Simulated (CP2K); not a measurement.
# TiO2 (titanium dioxide) at BLYP-D3(BJ)/DZVP-MOLOPT-SR-GTH (core potential)

Aim: the vertical singlet–triplet gap of TiO2 (titanium dioxide) at BLYP-D3(BJ)/DZVP-MOLOPT-SR-GTH (core potential), from 2 runs. 

The results are computed with CP2K 2026.2.

1 further run of the same task is left out (it didn't finish).

## Step 1: Starting point

The species is TiO2 (3 atoms), meant as a singlet with charge 0. SMILES: `[O]=[Ti]=[O]`. The shape is that of a PBE0-D4/def2-TZVP optimisation.

Bond lengths: O1–Ti2 1.628 Å, Ti2–O3 1.628 Å. Angles: O1–Ti2–O3 111.8°.

## Step 2: A single-point energy at BLYP-D3(BJ)/DZVP-MOLOPT-SR-GTH (core potential)

run.inp

```
&FORCE_EVAL
 METHOD Quickstep
 &DFT
  BASIS_SET_FILE_NAME BASIS_MOLOPT
  POTENTIAL_FILE_NAME GTH_POTENTIALS
  &QS
   METHOD GPW
   EPS_DEFAULT 1.0E-10
  &END QS
  &MGRID
   CUTOFF 400
   REL_CUTOFF 50
   NGRIDS 4
  &END MGRID
  ! cluster boundary conditions
  &POISSON
   PERIODIC NONE
   POISSON_SOLVER MULTIPOLE
  &END POISSON
  &SCF
   SCF_GUESS ATOMIC
   EPS_SCF 1.0E-06
   MAX_SCF 30
   &OT
    MINIMIZER CG
    PRECONDITIONER FULL_SINGLE_INVERSE
   &END OT
   &OUTER_SCF
    EPS_SCF 1.0E-06
    MAX_SCF 5
   &END OUTER_SCF
  &END SCF
  &XC
   &XC_FUNCTIONAL BLYP
   &END XC_FUNCTIONAL
   &VDW_POTENTIAL
    POTENTIAL_TYPE PAIR_POTENTIAL
    &PAIR_POTENTIAL
     TYPE DFTD3(BJ)
     PARAMETER_FILE_NAME dftd3.dat
     REFERENCE_FUNCTIONAL BLYP
     R_CUTOFF 15
    &END PAIR_POTENTIAL
   &END VDW_POTENTIAL
  &END XC
  &PRINT
   &MOMENTS
    PERIODIC F
    REFERENCE COM
    MAX_MOMENT 1
   &END MOMENTS
   &MO_CUBES
    NLUMO 1
    NHOMO -1
    WRITE_CUBE F
   &END MO_CUBES
   &HIRSHFELD OFF
   &END HIRSHFELD
  &END PRINT
 &END DFT
 &SUBSYS
  ! vacuum box
  &CELL
   ABC 9 8.4 8.2
   PERIODIC NONE
  &END CELL
  &COORD
   O      0.921000     0.928800     0.444600
   Ti     0.135000    -0.492000     0.331600
   O     -1.056100    -0.436800    -0.776200
  &END COORD
  &TOPOLOGY
   &CENTER_COORDINATES
   &END CENTER_COORDINATES
  &END TOPOLOGY
  &KIND O
   BASIS_SET DZVP-MOLOPT-SR-GTH-q6
   POTENTIAL GTH-BLYP-q6
  &END KIND
  &KIND Ti
   BASIS_SET DZVP-MOLOPT-SR-GTH-q12
   POTENTIAL GTH-BLYP-q12
  &END KIND
 &END SUBSYS
&END FORCE_EVAL

&GLOBAL
 PROJECT_NAME run
 RUN_TYPE ENERGY
 PRINT_LEVEL MEDIUM
&END GLOBAL
```

Started as:

```sh
$ OMP_NUM_THREADS=1 cp2k.psmp -i run.inp -o run.out
```

The program printed:

```text
CP2K| version string:                                       CP2K version 2026.2
[...]
 GLOBAL| Method name                                                        CP2K
[...]
 GLOBAL| Run type                                                         ENERGY
[...]
 DFT| Spin restricted Kohn-Sham (RKS) calculation                            RKS
 DFT| Multiplicity                                                             1
[...]
 DFT| Charge                                                                   0
[...]
 FUNCTIONAL| BECKE88:
 FUNCTIONAL| LYP:
[...]
 QS| Method:                                                                 GPW
[...]
 QS| Density cutoff [a.u.]:                                                200.0
[...]
 QS| Relative density cutoff [a.u.]:                                        25.0
[...]
                             - Atoms:                                          3
[...]
                             - Spherical basis functions:                     52
[...]
 Number of electrons:                                                         24
[...]
     1 OT CG       0.80E-01    0.5     0.26825189       -87.2892528033 -8.73E+01
[...]
    19 OT CG       0.57E-01    0.5     0.00000085       -90.2015937248 -3.24E-11
  *** SCF run converged in    19 steps ***
[...]
  Overlap energy of the core charge distribution:               0.00000000043953
  Self energy of the core charge distribution:               -190.33841558109310
  Core Hamiltonian energy:                                     51.24747329534804
  Hartree energy:                                              63.20732820680536
  Exchange-correlation energy:                                -14.31482862949849
  Dispersion energy:                                           -0.00315101675899
  Total energy:                                               -90.20159372475764
[...]
                     Mulliken Population Analysis
 #  Atom  Element  Kind  Atomic population                           Net charge
       1     O        1          6.442428                             -0.442428
       2     Ti       2         11.115659                              0.884341
       3     O        1          6.441913                             -0.441913
 # Total charge                             24.000000                 -0.000000
[...]
  Dipole moment [Debye]
    X=  0.1383549E+01 Y= -0.5064810E+01 Z=  0.3420980E+01  Total=      6.2665467
[...]
 HOMO - LUMO gap [eV] :    2.130288
 ENERGY| Total FORCE_EVAL ( QS ) energy [hartree]            -90.201593724757643
[...]
```

It took 38 s on 1 thread of Arm Neoverse V2, shared host; peak memory 0.6 GiB.

## Step 3: The triplet, same level

calc.inp

```
&GLOBAL
    PROJECT calc
    RUN_TYPE ENERGY
    PRINT_LEVEL MEDIUM
&END GLOBAL
&FORCE_EVAL
    METHOD QUICKSTEP
    &DFT
        BASIS_SET_FILE_NAME BASIS_MOLOPT
        POTENTIAL_FILE_NAME GTH_POTENTIALS
        MULTIPLICITY 3
        UNRESTRICTED_KOHN_SHAM T
        &QS
            METHOD GPW
            EPS_DEFAULT 1.0E-10
        &END QS
        &MGRID
            CUTOFF 400
            REL_CUTOFF 50
            NGRIDS 4
        &END MGRID
        &POISSON
            PERIODIC NONE
            POISSON_SOLVER MULTIPOLE
        &END POISSON
        &SCF
            SCF_GUESS ATOMIC
            EPS_SCF 1.0E-06
            MAX_SCF 40
            &OT
                MINIMIZER CG
                PRECONDITIONER FULL_SINGLE_INVERSE
                LINESEARCH 3PNT
            &END OT
            &OUTER_SCF
                EPS_SCF 1.0E-06
                MAX_SCF 10
            &END OUTER_SCF
        &END SCF
        &XC
            &XC_FUNCTIONAL BLYP
            &END XC_FUNCTIONAL
            &VDW_POTENTIAL
                POTENTIAL_TYPE PAIR_POTENTIAL
                &PAIR_POTENTIAL
                    TYPE DFTD3(BJ)
                    PARAMETER_FILE_NAME dftd3.dat
                    REFERENCE_FUNCTIONAL BLYP
                    R_CUTOFF 15
                &END PAIR_POTENTIAL
            &END VDW_POTENTIAL
        &END XC
        &PRINT
            &MOMENTS
                PERIODIC F
                REFERENCE COM
                MAX_MOMENT 1
            &END MOMENTS
            &MO_CUBES
                NLUMO 1
                NHOMO -1
                WRITE_CUBE F
            &END MO_CUBES
            &HIRSHFELD OFF
            &END HIRSHFELD
        &END PRINT
    &END DFT
    &SUBSYS
        &CELL
            ABC 9 8.4 8.2
            PERIODIC NONE
        &END CELL
        &COORD
            O      5.488550     4.910400     4.710400
            Ti     4.702550     3.489600     4.597400
            O      3.511450     3.544800     3.489600
        &END COORD
        &KIND O
            BASIS_SET DZVP-MOLOPT-SR-GTH-q6
            POTENTIAL GTH-BLYP-q6
        &END KIND
        &KIND Ti
            BASIS_SET DZVP-MOLOPT-SR-GTH-q12
            POTENTIAL GTH-BLYP-q12
        &END KIND
    &END SUBSYS
&END FORCE_EVAL
```

Started as:

```sh
$ OMP_NUM_THREADS=1 cp2k.psmp -i calc.inp > calc.out 2>&1
```

The program printed:

```text
CP2K| version string:                                       CP2K version 2026.2
[...]
 GLOBAL| Method name                                                        CP2K
[...]
 GLOBAL| Run type                                                         ENERGY
[...]
 DFT| Spin unrestricted (spin-polarized) Kohn-Sham calculation               UKS
 DFT| Multiplicity                                                             3
[...]
 DFT| Charge                                                                   0
[...]
 FUNCTIONAL| BECKE88:
 FUNCTIONAL| LYP:
[...]
 QS| Method:                                                                 GPW
[...]
 QS| Density cutoff [a.u.]:                                                200.0
[...]
 QS| Relative density cutoff [a.u.]:                                        25.0
[...]
                             - Atoms:                                          3
[...]
                             - Spherical basis functions:                     52
[...]
 Number of electrons:                                                         13
[...]
     1 OT CG       0.64E-01    0.9     0.14362601       -87.2147744423 -8.72E+01
[...]
    39 OT CG       0.39E-01    1.0     0.00000083       -90.1214184510 -3.11E-11
  *** SCF run converged in    39 steps ***
[...]
  Overlap energy of the core charge distribution:               0.00000000043953
  Self energy of the core charge distribution:               -190.33841558109310
  Core Hamiltonian energy:                                     51.10479322092527
  Hartree energy:                                              63.33808695672120
  Exchange-correlation energy:                                -14.22273203121254
  Dispersion energy:                                           -0.00315101675899
  Total energy:                                               -90.12141845097862
[...]
                     Mulliken Population Analysis
 #  Atom  Element  Kind  Atomic population (alpha,beta) Net charge  Spin moment
       1     O        1         3.437478     2.882641    -0.320119     0.554838
       2     Ti       2         6.125126     5.236001     0.638873     0.889125
       3     O        1         3.437396     2.881358    -0.318754     0.556038
 # Total charge and spin       13.000000    11.000000    -0.000000     2.000000
[...]
  Dipole moment [Debye]
    X=  0.7778386E+00 Y= -0.2876500E+01 Z=  0.1947151E+01  Total=      3.5595898
[...]
 HOMO - LUMO gap [eV] :    1.463350
 ENERGY| Total FORCE_EVAL ( QS ) energy [hartree]            -90.121418450978624
[...]
```

It took 2.7 min on 1 thread of Arm Neoverse V2, shared host; peak memory 0.76 GiB.

## Step 4: Summary of results

At BLYP-D3(BJ)/DZVP-MOLOPT-SR-GTH (core potential):

```
                                        quantity         value
                           singlet: total energy  -90.20159 Eh
                          singlet: dipole moment        6.27 D
                            singlet: HOMO energy      -5.48 eV
                            singlet: LUMO energy      -3.35 eV
                          singlet: HOMO–LUMO gap       2.13 eV
                      singlet: dispersion energy  -8.27 kJ/mol
                           triplet: total energy  -90.12142 Eh
                          triplet: dipole moment        3.56 D
     triplet: HOMO energy (highest over α and β)      -3.89 eV
                      triplet: dispersion energy  -8.27 kJ/mol
                                   triplet: ⟨S²⟩         2.011
vertical energy of the triplet above the singlet      2.182 eV
```

At this shape the triplet lies 2.18 eV (211 kJ/mol) above the singlet.
